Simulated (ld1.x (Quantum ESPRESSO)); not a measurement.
**A TM potential for Cl, from input to tests**

Task: generate the file, and judge it by its errors in other configurations, its logarithmic derivatives, its ghosts and its cutoff.

Program: ld1.x (Quantum ESPRESSO) 7.5. Reference atom: PBE, scalar-relativistic, spherical and spin-unpolarised. All values are calculated.

## 1. The atom and the settings

Typed settings, in words:

| Item | Value |
| --- | --- |
| element | chlorine (Cl, Z = 17) |
| type | norm-conserving Troullier–Martins (Kleinman–Bylander form) |
| frozen core | [Ne] |
| valence charge | 7 |
| reference configuration | 3s1.5 3p5.5 |
| partial waves | 3p (bound): rc 1.55 bohr; 3s (bound): rc 0.68 bohr |
| local potential | the s channel |
| core correction | a·sin(br)/r model core, default radius (core density twice the valence density) |

## 2. Generating the potential

Cl.in reads:

```
 &input
   title='Cl', zed=17., rel=1, dft='PBE', iswitch=3,
   config='[Ne] 3s1.5 3p5.5',
   nld=2, rlderiv=1.70, eminld=-4.0, emaxld=5.0, deld=0.02
 /
 &inputp
   pseudotype=2, tm=.true., lloc=0,
   nlcc=.true.,
   file_pseudopw='Cl.UPF', file_wfcaegen='ae.wfc', file_wfcncgen='nc.wfc', file_beta='beta', file_chi='chi'
 /
2
3P  2  1   5.50   0.00  1.55  1.55  0.0
3S  1  0   1.50   0.00  0.68  0.68  0.0
 &test
   configts(1)='3s1.5 3p5.5'
 /
```

Command:

```console
$ ld1.x < Cl.in > Cl.out
```

Output in Cl.out (without the banner and most projector matrices):

```text
     Program LD1 v.7.5
     --------------------------- All-electron run ----------------------------

     Cl
     scalar relativistic calculation

     atomic number is 17.00
     dft =PBE   lsd =0 sic =0 latt =0  beta=0.20 tr2=1.0E-14
     Exchange-correlation= PBE
                           (   1   4   3   4   0   0   0)
     mesh =1157 r(mesh) = 101.16842 a.u. xmin = -7.00 dx = 0.01250
     1 Ry =  13.60569312 eV, c = 137.03599908

     n l     nl                  e(Ry)          e(Ha)          e(eV)
     1 0     1S 1( 2.00)      -202.2688      -101.1344     -2752.0073
     2 0     2S 1( 2.00)       -18.6237        -9.3118      -253.3881
     2 1     2P 1( 6.00)       -14.1347        -7.0673      -192.3123
     3 0     3S 1( 1.50)        -1.5453        -0.7727       -21.0251
     3 1     3P 1( 5.50)        -0.6520        -0.3260        -8.8713

     final scf error:  8.0E-15 reached in  29 iterations

     Etot =    -922.422609 Ry,    -461.211305 Ha,  -12550.198949 eV

     Ekin =     926.565463 Ry,     463.282731 Ha,   12606.565343 eV
     Encl =   -2199.237706 Ry,   -1099.618853 Ha,  -29922.153338 eV
     Eh   =     406.341285 Ry,     203.170642 Ha,    5528.554821 eV
     Exc  =     -56.091650 Ry,     -28.045825 Ha,    -763.165776 eV

     normalization and overlap integrals

     s(1S/1S) =  1.000000  <r> =   0.0910  <r2> =    0.0111  r(max) =   0.0596
     s(2S/2S) =  1.000000  <r> =   0.4441  <r2> =    0.2344  r(max) =   0.3603
     s(2P/2P) =  1.000000  <r> =   0.4069  <r2> =    0.2063  r(max) =   0.3025
     s(3S/3S) =  1.000000  <r> =   1.5307  <r2> =    2.7266  r(max) =   1.2735
     s(3P/3P) =  1.000000  <r> =   1.8304  <r2> =    4.0388  r(max) =   1.4252

     ------------------------ End of All-electron run ------------------------

     --------------------- Generating NC pseudopotential ---------------------

      Generating local pot.: lloc=0, matching radius rcloc =   0.6800

      Computing core charge for nlcc:

       r > 0.79 : true rho core
       r < 0.79 : rho core = a sin(br)/r    a=   7.53  b=   3.40

      Integrated core pseudo-charge :   2.26

      Wfc   3P  rcut= 1.555  Using Troullier-Martins method

     ------------------- End of pseudopotential generation -------------------

     [... the all-electron block is printed once more ...]


     Computing logarithmic derivative in   1.70840
     Computing logarithmic derivative in   1.70840
     Computing the partial wave expansion
       no projector for channel:   0
     R is outside the sphere for l=    1 j= 0.00

     ---------------------- Testing the pseudopotential ----------------------

     Cl
     scalar relativistic calculation

     atomic number is 17.00   valence charge is  7.00
     dft =PBE   lsd =0 sic =0 latt =0  beta=0.20 tr2=1.0E-14
     mesh =1157 r(mesh) = 101.16842 xmin = -7.00 dx = 0.01250

     n l     nl             e AE (Ry)        e PS (Ry)    De AE-PS (Ry)
     1 0     3S   1( 1.50)       -1.54532       -1.54739        0.00207
     2 1     3P   1( 5.50)       -0.65203       -0.65665        0.00463

     eps = 8.4E-15  iter = 15

     Etot =    -922.422609 Ry,    -461.211305 Ha,  -12550.198949 eV
     Etotps =   -33.099303 Ry,     -16.549652 Ha,    -450.338961 eV

     Ekin =      12.466621 Ry,       6.233311 Ha,     169.617021 eV
     Encl =     -43.553651 Ry,     -21.776826 Ha,    -592.577615 eV
     Ehrt =      25.129969 Ry,      12.564984 Ha,     341.910646 eV
     Ecxc =      -9.565038 Ry,      -4.782519 Ha,    -130.138976 eV
     (Ecc =      -3.566690 Ry,      -1.783345 Ha,     -48.527284 eV)
     Epseu=     -17.577203 Ry,      -8.788602 Ha,    -239.150036 eV

     ---------------------- End of pseudopotential test ----------------------
```

It took 1.2 s on 1 thread of Neoverse-V2, shared host. (Generation and the later configuration tests together.)

All-electron and pseudo partial waves u(r) = r·R(r), from the program's wave files:

```
r (bohr)    3s AE   3s PS
   0.078   0.1744  0.5237
   0.155  -0.1469  0.5051
   0.232  -0.3770  0.2092
   0.310  -0.4367  0.0556
   0.388  -0.3627  0.0198
   0.465  -0.2130  0.0189
   0.542  -0.0303  0.0491
   0.620   0.1591  0.1632
   0.698   0.3351  0.3351
   0.775   0.4865  0.4865
   0.852   0.6122  0.6122
   0.930   0.7132  0.7132
   1.008   0.7888  0.7888
   1.085   0.8406  0.8406
   1.162   0.8723  0.8723
   1.240   0.8871  0.8871
   1.318   0.8874  0.8874
   1.395   0.8762  0.8762
   1.472   0.8560  0.8560
   1.550   0.8286  0.8286
   1.628   0.7961  0.7961
   1.705   0.7605  0.7605
   1.782   0.7227  0.7227
   1.860   0.6831  0.6831
   1.938   0.6432  0.6432
   2.015   0.6040  0.6040
```

## 3. Configuration tests

Cl.test.in reads:

```
 &input
   title='Cl', zed=17., rel=1, dft='PBE', iswitch=2,
   config='[Ne] 3s1.5 3p5.5'
 /
 &test
   file_pseudo='Cl.UPF', nconf=8,
   configts(1)='3s1.5 3p5.5',
   configts(2)='3s2 3p5',
   configts(3)='3s2 3p4',
   configts(4)='3s2 3p3',
   configts(5)='3s2 3p1',
   configts(6)='3s2 3p4.5',
   configts(7)='3s2 3p2',
   configts(8)='3s2 3p5.3'
 /
```

Command:

```console
$ ld1.x < Cl.test.in > Cl.test.out
```

Cl.test.out, the pseudopotential blocks, each with the warnings that came before it:

```text
     ---------------------- Testing the pseudopotential ----------------------

     Cl
     scalar relativistic calculation

     atomic number is 17.00   valence charge is  7.00
     dft =PBE   lsd =0 sic =0 latt =0  beta=0.20 tr2=1.0E-14
     mesh =1157 r(mesh) = 101.16842 xmin = -7.00 dx = 0.01250

     n l     nl             e AE (Ry)        e PS (Ry)    De AE-PS (Ry)
     1 0     3S   1( 1.50)       -1.54532       -1.54739        0.00207
     2 1     3P   1( 5.50)       -0.65203       -0.65665        0.00463

     eps = 8.0E-15  iter = 15

     Etot =    -922.422609 Ry,    -461.211305 Ha,  -12550.198951 eV
     Etotps =   -33.099303 Ry,     -16.549652 Ha,    -450.338961 eV

     Ekin =      12.466621 Ry,       6.233311 Ha,     169.617020 eV
     Encl =     -43.553651 Ry,     -21.776826 Ha,    -592.577615 eV
     Ehrt =      25.129969 Ry,      12.564984 Ha,     341.910646 eV
     Ecxc =      -9.565038 Ry,      -4.782519 Ha,    -130.138976 eV
     (Ecc =      -3.566690 Ry,      -1.783345 Ha,     -48.527284 eV)
     Epseu=     -17.577203 Ry,      -8.788602 Ha,    -239.150036 eV

     ---------------------- End of pseudopotential test ----------------------

     ---------------------- Testing the pseudopotential ----------------------

     Cl
     [...]
     n l     nl             e AE (Ry)        e PS (Ry)    De AE-PS (Ry)
     1 0     3S   1( 2.00)       -1.52083       -1.52685        0.00602  !
     2 1     3P   1( 5.00)       -0.63174       -0.63833        0.00659  !

     eps = 7.0E-15  iter = 30

     Etot =    -922.868208 Ry,    -461.434104 Ha,  -12556.261628 eV
     Etotps =   -33.544126 Ry,     -16.772063 Ha,    -456.391078 eV
     dEtot_ae =      -0.445599 Ry
     dEtot_ps =      -0.444822 Ry,   Delta E=      -0.000776 Ry

     [...]
     ---------------------- End of pseudopotential test ----------------------

     ---------------------- Testing the pseudopotential ----------------------

     Cl
     [...]
     n l     nl             e AE (Ry)        e PS (Ry)    De AE-PS (Ry)
     1 0     3S   1( 2.00)       -2.35887       -2.36380        0.00493
     2 1     3P   1( 4.00)       -1.42777       -1.43897        0.01120  !

     eps = 8.9E-15  iter = 20

     Etot =    -921.848393 Ry,    -460.924196 Ha,  -12542.386341 eV
     Etotps =   -32.515309 Ry,     -16.257654 Ha,    -442.393313 eV
     dEtot_ae =       0.574216 Ry
     dEtot_ps =       0.583994 Ry,   Delta E=      -0.009778 Ry

     [...]
     ---------------------- End of pseudopotential test ----------------------

     ---------------------- Testing the pseudopotential ----------------------

     Cl
     [...]
     n l     nl             e AE (Ry)        e PS (Ry)    De AE-PS (Ry)
     1 0     3S   1( 2.00)       -3.30131       -3.30089       -0.00042
     2 1     3P   1( 3.00)       -2.32879       -2.34466        0.01587  !

     eps = 6.9E-15  iter = 21

     Etot =    -919.978069 Ry,    -459.989035 Ha,  -12516.939290 eV
     Etotps =   -30.631360 Ry,     -15.315680 Ha,    -416.760883 eV
     dEtot_ae =       2.444540 Ry
     dEtot_ps =       2.467943 Ry,   Delta E=      -0.023403 Ry

     [...]
     ---------------------- End of pseudopotential test ----------------------

     BEWARE! Errors in PS-KS equations
     Warning: n=1, l=0 expected 0 nodes, found 1
     Warning: n=2, l=1 expected 0 nodes, found 1
     ---------------------- Testing the pseudopotential ----------------------

     Cl
     [...]
     n l     nl             e AE (Ry)        e PS (Ry)    De AE-PS (Ry)
     1 0     3S   1( 2.00)       -5.42254       -2.45807       -2.96447  !
     2 1     3P   1( 1.00)       -4.37518       -1.65216       -2.72302  !

     eps = 6.1E-15  iter = 56

     Etot =    -913.322754 Ry,    -456.661377 Ha,  -12426.389116 eV
     Etotps =   -10.134987 Ry,      -5.067493 Ha,    -137.893517 eV
     dEtot_ae =       9.099855 Ry
     dEtot_ps =      22.964317 Ry,   Delta E=     -13.864462 Ry

     [...]
     ---------------------- End of pseudopotential test ----------------------

     ---------------------- Testing the pseudopotential ----------------------

     Cl
     [...]
     n l     nl             e AE (Ry)        e PS (Ry)    De AE-PS (Ry)
     1 0     3S   1( 2.00)       -1.92498       -1.93095        0.00598  !
     2 1     3P   1( 4.50)       -1.01498       -1.02391        0.00893  !

     eps = 4.6E-15  iter = 24

     Etot =    -922.457888 Ry,    -461.228944 Ha,  -12550.678939 eV
     Etotps =   -33.129886 Ry,     -16.564943 Ha,    -450.755059 eV
     dEtot_ae =      -0.035279 Ry
     dEtot_ps =      -0.030583 Ry,   Delta E=      -0.004696 Ry

     [...]
     ---------------------- End of pseudopotential test ----------------------

     Warning: convergence not achieved
     ---------------------- Testing the pseudopotential ----------------------

     Cl
     [...]
     n l     nl             e AE (Ry)        e PS (Ry)    De AE-PS (Ry)
     1 0     3S   1( 2.00)       -4.32741       -4.31689       -0.01052  !
     2 1     3P   1( 2.00)       -3.31582       -3.33758        0.02176  !

     eps = 3.1E-03  iter =201

     Etot =    -917.162526 Ry,    -458.581263 Ha,  -12478.631870 eV
     Etotps =   -27.797313 Ry,     -13.898657 Ha,    -378.201716 eV
     dEtot_ae =       5.260083 Ry
     dEtot_ps =       5.301990 Ry,   Delta E=      -0.041906 Ry

     [...]
     ---------------------- End of pseudopotential test ----------------------

     ---------------------- Testing the pseudopotential ----------------------

     Cl
     [...]
     n l     nl             e AE (Ry)        e PS (Ry)    De AE-PS (Ry)
     1 0     3S   1( 2.00)       -1.29508       -1.30067        0.00559  !
     2 1     3P   1( 5.30)       -0.41816       -0.42330        0.00514  !

     eps = 1.0E-14  iter = 21

     Etot =    -923.025344 Ry,    -461.512672 Ha,  -12558.399577 eV
     Etotps =   -33.703039 Ry,     -16.851519 Ha,    -458.553203 eV
     dEtot_ae =      -0.602735 Ry
     dEtot_ps =      -0.603736 Ry,   Delta E=       0.001001 Ry

     [...]
     ---------------------- End of pseudopotential test ----------------------
```

2 tests gave no usable energy difference (3s2 3p1; 3s2 3p2).

Energies count from the reference configuration 3s1.5 3p5.5; the error is all-electron less pseudo.

```csv
valence configuration,charge,ΔE all-electron (eV),error AE − PS (meV)
3s2 3p5,0,-6.063,-11
3s2 3p4,+1,7.813,-133
3s2 3p3,+2,33.260,-318
3s2 3p4.5,+0.5,-0.480,-64
3s2 3p5.3,-0.3,-8.201,+14
```

## 4. Scattering by logarithmic derivatives

Taken from the files of the generation run. The phase is arctan(r·u′/u) with u = r·R, unwrapped, with energies in Ry. A pole is an energy at which the radial function vanishes at the test radius. The pseudo phase is shifted by a multiple of π to meet the all-electron one at the reference energy. Levels narrower than the energy grid can be missing from the poles. The last column is the largest difference on the grid between −1 and +1 Ry.

| channel | radius (bohr) | reference (Ry) | poles AE | poles PS | window around the reference with phases within 0.05 rad (Ry) | largest difference near zero (rad) |
| --- | --- | --- | --- | --- | --- | --- |
| s | 1.71 | -1.55 | 1.24 | -0.77, 1.64 | -2.1 to -0.8 | 3.121 |
| p | 1.71 | -0.65 | 2.56 | 2.02 | below 2.1 | 0.022 |

Phases (rad) along the scan:

```
E (Ry)    s AE    s PS    p AE    p PS
 -4.00   1.062   1.045   1.189   1.185
 -3.52   0.955   0.930   1.145   1.140
 -3.04   0.772   0.734   1.084   1.078
 -2.56   0.430   0.372   0.995   0.987
 -2.08  -0.167  -0.218   0.852   0.842
 -1.60  -0.766  -0.774   0.599   0.586
 -1.12  -1.111  -1.097   0.137   0.121
 -0.64  -1.295  -4.416  -0.486  -0.502
 -0.16  -1.405  -4.524  -0.944  -0.959
  0.32  -1.479  -4.596  -1.194  -1.212
  0.80  -1.532  -4.647  -1.339  -1.360
  1.28  -1.574  -4.688  -1.430  -1.459
  1.76  -1.609  -4.720  -1.495  -1.534
  2.24  -1.639  -4.748  -1.544  -1.600
  2.72  -1.667  -4.772  -1.583  -1.669
  3.20  -1.694  -4.795  -1.617  -1.759
  3.68  -1.721  -4.816  -1.648  -1.928
  4.16  -1.750  -4.837  -1.677  -2.541
  4.64  -1.781  -4.858  -1.707  -4.056
```

## 5. Cutoff and ghost test in a Bessel basis

A separate test, outside the generator: the pseudo-atom's Hamiltonian at the reference potential is diagonalised in spherical Bessel functions j_l(qr) that vanish at 20 bohr, with q² up to the cutoff.

Even at 400 Ry an occupied level stays 13 mRy from its reference, so no cutoffs are read. The ghost test is not conclusive.

## 6. Results

| quantity | value |
| --- | --- |
| cutoffs | not determined |
| bound ghosts | not determined |
| largest miss of a reference level | 63 meV (3p) |
| largest test error (AE − PS) | -318 meV, for 3s2 3p3 (2 tests unsolved) |
| largest phase difference near zero energy, channels read | 3.121 rad |

In words: Already in the reference configuration the 3p level is off by 63 meV. By total energies transferability is poor: the largest error is 318 meV on 33.3 eV, for 3s2 3p3. Of the tests 2 gave no usable energy difference, which is a warning in itself. Even at 400 Ry an occupied level stays 13 mRy from its reference, so no cutoffs are read. Ghosts could not be judged. Near zero energy the largest phase difference among the channels read is 3.12 rad, in the s channel. A step near π is an extra or missing state, not a misfit of shape. The pseudo curves have a pole with no partner nearby in the atom's: s at -0.77 Ry. These are tests on the free atom; a crystal test is still owed.
